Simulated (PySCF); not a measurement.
**Solver options tried on GeSb**

The same problem is solved with other solver options, one edit a run.

Computed with PySCF 2.14.0. Level: method and basis as typed in the scripts.

6 further runs of the same task are left out: 1 for a known fault of the program, 5 that didn't finish.

**1. Starting geometry**

GeSb: 2 atoms, charge 0, spin multiplicity 2.

Bond lengths: Ge1–Sb2 2.904 Å.

**2. The base run**

input.py

```python
from pyscf import gto, scf

mol = gto.M(
    atom='Ge 0 0 0; Sb 0 0 2.904',
    basis='3-21g',
    charge=0,
    spin=1,
    verbose=4,
)
mf = scf.UHF(mol)
mf.kernel()
mf.dip_moment()
print('orbital energies (hartree):', [e[max(0, n-3):n+3].round(4) for e, n in zip(mf.mo_energy, mol.nelec)])
```

Launch:

```sh
$ OMP_NUM_THREADS=1 python input.py
```

The log of this run is left out.

In short: E(SCF) = -8350.951356 Eh, ⟨S²⟩ = 0.783, μ = 2.27 D.

No relativity is included for the heavy element. The bond length is a typed value, not an optimised one.

**3. Second-order solver on**

Variant 1 changes second-order solver: off → on.

Changes to input.py since step 2:

```diff
@@ -10,2 +10,3 @@
 mf = scf.UHF(mol)
+mf = mf.newton()
 mf.kernel()
```

Launch:

```sh
$ OMP_NUM_THREADS=1 python input.py
```

Output:

```text
PySCF version 2.14.0

[INPUT] verbose = 4
[INPUT] num. atoms = 2
[INPUT] num. electrons = 83
[INPUT] charge = 0
[INPUT] spin (= nelec alpha-beta = 2S) = 1
[INPUT] symmetry False subgroup None
[INPUT] Mole.unit = angstrom
[INPUT] Symbol           X                Y                Z      unit          X                Y                Z       unit  Magmom
[INPUT]  1 Ge     0.000000000000   0.000000000000   0.000000000000 AA    0.000000000000   0.000000000000   0.000000000000 Bohr   0.0
[INPUT]  2 Sb     0.000000000000   0.000000000000   2.904000000000 AA    0.000000000000   0.000000000000   5.487764665737 Bohr   0.0

nuclear repulsion = 297.388845806281
number of shells = 23
number of NR pGTOs = 135
number of NR cGTOs = 53
basis = 3-21g
ecp = {}

******** <class 'pyscf.soscf.newton_ah.SecondOrderUHF'> ********
method = SecondOrderUHF
initial guess = minao
damping factor = 0
level_shift factor = 0
DIIS = <class 'pyscf.scf.diis.CDIIS'>
diis_start_cycle = 1
diis_space = 8
diis_damp = 0
SCF conv_tol = 1e-09
SCF conv_tol_grad = None
SCF max_cycles = 50
direct_scf = True
direct_scf_tol = 1e-13
number electrons alpha = 42  beta = 41
******** <class 'pyscf.scf.uhf.UHF'> Newton solver flags ********
SCF tol = 1e-09
conv_tol_grad = None
max. SCF cycles = 50
direct_scf = True
direct_scf_tol = 1e-13
max_cycle_inner = 12
max_stepsize = 0.05
ah_start_tol = 1e+09
ah_level_shift = 0
ah_conv_tol = 1e-12
ah_lindep = 1e-14
ah_start_cycle = 1
ah_max_cycle = 40
ah_grad_trust_region = 2.5
kf_interval = 4
kf_trust_region = 5
canonicalization = True
Set conv_tol_grad to 3.16228e-05
[... the frontier-level lines of each cycle are left out ...]

Initial guess E= -8350.88497063138  |g|= 0.215163
macro= 0  E= -8350.98603837066  delta_E= -0.101068  |g|= 0.0671463  4 KF 22 JK
macro= 1  E= -8350.99436324838  delta_E= -0.00832488  |g|= 0.013331  3 KF 10 JK
macro= 2  E= -8350.99438056126  delta_E= -1.73129e-05  |g|= 0.000245216  2 KF 9 JK
macro= 3  E= -8350.99438056125  delta_E= 9.09495e-12  |g|= 6.74298e-06  1 KF 2 JK
Canonicalize SCF orbitals
macro X = 4  E=-8350.99438056125  |g|= 6.74298e-06  total 11 KF 48 JK
converged SCF energy = -8350.99438056125  <S^2> = 1.7932304  2S+1 = 2.8588322
Dipole moment(X, Y, Z, Debye):  0.00000, -0.00000, -1.18050
orbital energies (hartree): [array([-0.3226, -0.3188, -0.2955,  0.0109,  0.0471,  0.088 ]), array([-0.4918, -0.2915, -0.2791, -0.0301,  0.0382,  0.051 ])]
```

It took 2.2 s on 1 thread of Intel Xeon Platinum 8175M at 2.50GHz, shared host.

This run: E(SCF) = -8350.994381 Eh (-1.1708 eV from the base), 4 macro-iterations, ⟨S²⟩ = 1.793, μ = 1.18 D.

⟨S²⟩ = 1.79 against 0.75 for a pure state: the determinant is spin-contaminated.

**4. Initial guess hcore**

Variant 2 changes initial guess: minao → hcore.

Changes to input.py since step 2:

```diff
@@ -10,2 +10,3 @@
 mf = scf.UHF(mol)
+mf.init_guess = 'hcore'
 mf.kernel()
```

Launch:

```sh
$ OMP_NUM_THREADS=1 python input.py
```

Output:

```text
[... 20 set-up lines left out, the same as in an earlier log ...]
******** <class 'pyscf.scf.uhf.UHF'> ********
method = UHF
initial guess = hcore
[... 12 set-up lines left out, the same as in an earlier log ...]
Set gradient conv threshold to 3.16228e-05
Initial guess from hcore.
[... the frontier-level lines of each cycle are left out ...]
[... 1 set-up line left out, the same as in an earlier log ...]
[... 1 set-up line left out, the same as in an earlier log ...]
init E= -8345.33791015097
cycle= 1 E= -8345.446116076  delta_E= -0.108  |g|=  1.3  |ddm|= 10.3

cycle= 2 E= -8317.39131253719  delta_E= 28.1  |g|=    5  |ddm|= 14.5
cycle= 3 E= -8347.40117899153  delta_E=  -30  |g|=  1.1  |ddm|= 11.1

cycle= 4 E= -8350.93518212395  delta_E= -3.53  |g|= 0.0838  |ddm|= 5.86
cycle= 5 E= -8350.94563170352  delta_E= -0.0104  |g|= 0.0244  |ddm|= 0.293
cycle= 6 E= -8350.94761127892  delta_E= -0.00198  |g|= 0.0133  |ddm|= 0.112
cycle= 7 E= -8350.94859580616  delta_E= -0.000985  |g|= 0.0133  |ddm|= 0.0615
cycle= 8 E= -8350.94962752391  delta_E= -0.00103  |g|= 0.0111  |ddm|= 0.0626
cycle= 9 E= -8350.95091719093  delta_E= -0.00129  |g|= 0.0108  |ddm|= 0.0774
cycle= 10 E= -8350.95070065552  delta_E= 0.000217  |g|= 0.00946  |ddm|= 0.0264
cycle= 11 E= -8350.94992082794  delta_E= 0.00078  |g|= 0.0102  |ddm|= 0.0819
cycle= 12 E= -8350.95060695968  delta_E= -0.000686  |g|= 0.00698  |ddm|= 0.066
cycle= 13 E= -8350.95127503915  delta_E= -0.000668  |g|= 0.0021  |ddm|= 0.123
cycle= 14 E= -8350.95129701628  delta_E= -2.2e-05  |g|= 0.00175  |ddm|= 0.0173
cycle= 15 E= -8350.95131624621  delta_E= -1.92e-05  |g|= 0.00246  |ddm|= 0.0632
cycle= 16 E= -8350.95134063072  delta_E= -2.44e-05  |g|= 0.00115  |ddm|= 0.0125
cycle= 17 E= -8350.95135495682  delta_E= -1.43e-05  |g|= 0.000225  |ddm|= 0.0184
cycle= 18 E= -8350.9513555387  delta_E= -5.82e-07  |g|= 5.77e-05  |ddm|= 0.00466
cycle= 19 E= -8350.95135553955  delta_E= -8.57e-10  |g|= 5.55e-05  |ddm|= 0.000868
cycle= 20 E= -8350.95135554415  delta_E= -4.59e-09  |g|= 2.22e-05  |ddm|= 0.00027
cycle= 21 E= -8350.95135554707  delta_E= -2.92e-09  |g|= 2.87e-06  |ddm|= 0.000228
cycle= 22 E= -8350.95135554705  delta_E= 1.64e-11  |g|= 1.9e-06  |ddm|= 2.22e-05
Extra cycle  E= -8350.95135554707  delta_E= -2.18e-11  |g|= 2.2e-06  |ddm|= 8.1e-06
converged SCF energy = -8350.95135554707  <S^2> = 0.78263727  2S+1 = 2.0323752
Dipole moment(X, Y, Z, Debye):  0.00000,  0.00000, -2.27086
orbital energies (hartree): [array([-0.301 , -0.2931, -0.2518, -0.0232, -0.0177,  0.0702]), array([-0.5142, -0.283 , -0.2429, -0.0318, -0.0109,  0.0434])]
```

Run time: 1.7 s. Hardware: 1 thread of Intel Xeon Platinum 8175M at 2.50GHz, shared host.

Outcome: E(SCF) = -8350.951356 Eh (no change), 22 cycles, ⟨S²⟩ = 0.783, μ = 2.27 D.

**5. Smearing width 0.001 hartree**

Variant 3 changes smearing width: none → 0.001 hartree.

Changes to input.py since step 2:

```diff
@@ -10,2 +10,3 @@
 mf = scf.UHF(mol)
+mf = scf.addons.smearing_(mf, sigma=0.001, method='fermi')
 mf.kernel()
```

Launch:

```sh
$ OMP_NUM_THREADS=1 python input.py
```

Output:

```text
[... 20 set-up lines left out, the same as in an earlier log ...]
******** <class 'pyscf.scf.smearing.SmearingUHF'> ********
method = SmearingUHF
[... 14 set-up lines left out, the same as in an earlier log ...]
init E= -8334.13075030372
    sigma = 0.001  Optimized mu = -0.210574547823  entropy = 2.24934058122
    Total E(T) = -8350.78666732255  Free energy = -8350.78891666313  E0 = -8350.78779199284
cycle= 1 E= -8350.78666732255  delta_E= -16.7  |g|= 0.445  |ddm|= 1.08
    sigma = 0.001  Optimized mu = -0.177469502743  entropy = 2.24934057848
    Total E(T) = -8350.63812536533  Free energy = -8350.6403747059  E0 = -8350.63925003561
cycle= 2 E= -8350.63812536533  delta_E= 0.149  |g|= 0.637  |ddm|= 1.08
    sigma = 0.001  Optimized mu = -0.18709350843  entropy = 2.24934057848
    Total E(T) = -8350.85695512922  Free energy = -8350.8592044698  E0 = -8350.85807979951
cycle= 3 E= -8350.85695512922  delta_E= -0.219  |g|= 0.0188  |ddm|= 0.686
    sigma = 0.001  Optimized mu = -0.201132861503  entropy = 2.24934057848
    Total E(T) = -8350.85729730019  Free energy = -8350.85954664077  E0 = -8350.85842197048
cycle= 4 E= -8350.85729730019  delta_E= -0.000342  |g|= 0.00638  |ddm|= 0.0448
    sigma = 0.001  Optimized mu = -0.201616452138  entropy = 2.24934057847
    Total E(T) = -8350.85735194912  Free energy = -8350.85960128969  E0 = -8350.85847661941
cycle= 5 E= -8350.85735194912  delta_E= -5.46e-05  |g|= 0.00399  |ddm|= 0.0202
    sigma = 0.001  Optimized mu = -0.201356614753  entropy = 2.24934057677
    Total E(T) = -8350.85736760628  Free energy = -8350.85961694685  E0 = -8350.85849227657
cycle= 6 E= -8350.85736760628  delta_E= -1.57e-05  |g|= 0.00243  |ddm|= 0.00874
    sigma = 0.001  Optimized mu = -0.201404134126  entropy = 2.24932470441
    Total E(T) = -8350.85737912055  Free energy = -8350.85962844526  E0 = -8350.8585037829
cycle= 7 E= -8350.85737912055  delta_E= -1.15e-05  |g|= 0.000406  |ddm|= 0.0131
    sigma = 0.001  Optimized mu = -0.201353190384  entropy = 2.21517822524
    Total E(T) = -8350.85864046678  Free energy = -8350.86085564501  E0 = -8350.85974805589
cycle= 8 E= -8350.85864046678  delta_E= -0.00126  |g|= 0.00489  |ddm|= 0.0758
    sigma = 0.001  Optimized mu = -0.201376282985  entropy = 2.2493392059
    Total E(T) = -8350.85737896271  Free energy = -8350.85962830192  E0 = -8350.85850363231
cycle= 9 E= -8350.85737896271  delta_E= 0.00126  |g|= 3.55e-05  |ddm|= 0.0769
    sigma = 0.001  Optimized mu = -0.201376632531  entropy = 2.249340557
    Total E(T) = -8350.8573789128  Free energy = -8350.85962825335  E0 = -8350.85850358307
cycle= 10 E= -8350.8573789128  delta_E= 4.99e-08  |g|= 4.3e-06  |ddm|= 0.000437
    sigma = 0.001  Optimized mu = -0.201377580409  entropy = 2.24934057425
    Total E(T) = -8350.85737891215  Free energy = -8350.85962825273  E0 = -8350.85850358244
cycle= 11 E= -8350.85737891215  delta_E= 6.44e-10  |g|= 1.8e-06  |ddm|= 8.93e-05
    sigma = 0.001  Optimized mu = -0.201377498858  entropy = 2.2493346896
    Total E(T) = -8350.85737913098  Free energy = -8350.85962846567  E0 = -8350.85850379832
Extra cycle  E= -8350.85737913098  delta_E= -2.19e-07  |g|= 6.44e-05  |ddm|= 0.000992
converged SCF energy = -8350.85737913098  <S^2> = -7.1054274e-15  2S+1 = 1
Dipole moment(X, Y, Z, Debye): -0.00000, -0.00000, -2.00583
orbital energies (hartree): [array([-0.2907, -0.2025, -0.2025, -0.0095, -0.0095,  0.0723]), array([-0.5343, -0.2907, -0.2025, -0.2025, -0.0095, -0.0095])]
```

Wall time 1.6 s (1 thread of Intel Xeon Platinum 8175M at 2.50GHz, shared host).

This run: E(SCF) = -8350.857379 Eh, 11 cycles, ⟨S²⟩ = 0.000, μ = 2.01 D.

Smearing with one chemical potential does not keep the typed spin. The energy is that at the smeared occupations, without the entropy term. Smearing with one chemical potential need not keep the typed spin, and ⟨S²⟩ has no meaning at fractional occupations. Both spins end with the same levels: the smearing has lost the typed open shell.

**6. Side by side**

| run | E(SCF) (hartree) | from base (eV) | cycles | gap, α spin (eV) | SCF dipole (D) |
| --- | --- | --- | --- | --- | --- |
| base | -8350.951356 | 0 | 18 | 6.22 | 2.27 |
| second-order solver on | -8350.994381 | -1.1708 | 4 macro | 8.34 | 1.18 |
| initial guess hcore | -8350.951356 | 0.0000 | 22 | 6.22 | 2.27 |
| smearing width 0.001 hartree | -8350.857379 | not comparable | 11 | n/a | 2.01 |

Wall time on 1 thread of Intel Xeon Platinum 8175M at 2.50GHz, shared host, start-up included: base 2.1 s; second-order solver on 2.2 s; initial guess hcore 1.7 s; smearing width 0.001 hartree 1.6 s.

Distance from each run's final energy (log10 hartree) by cycle:

```csv
run,cycle 1,cycle 2,cycle 3,cycle 5,cycle 8,cycle 12
base,-1.2,-1.0,-2.6,-3.6,-3.1,-4.1
second-order solver on,-2.1,-4.8,-11.0,done,done,done
initial guess hcore,0.7,1.5,0.6,-2.2,-2.8,-3.1
smearing width 0.001 hartree,-1.2,-0.7,-3.4,-4.6,-2.9,done
```

In words: With initial guess hcore the SCF ends at the base energy. With second-order solver on the SCF ends in another solution, 1.17 eV lower: the path to self-consistency decides the state here. The base needs 18 cycles and the run with initial guess hcore needs 22.
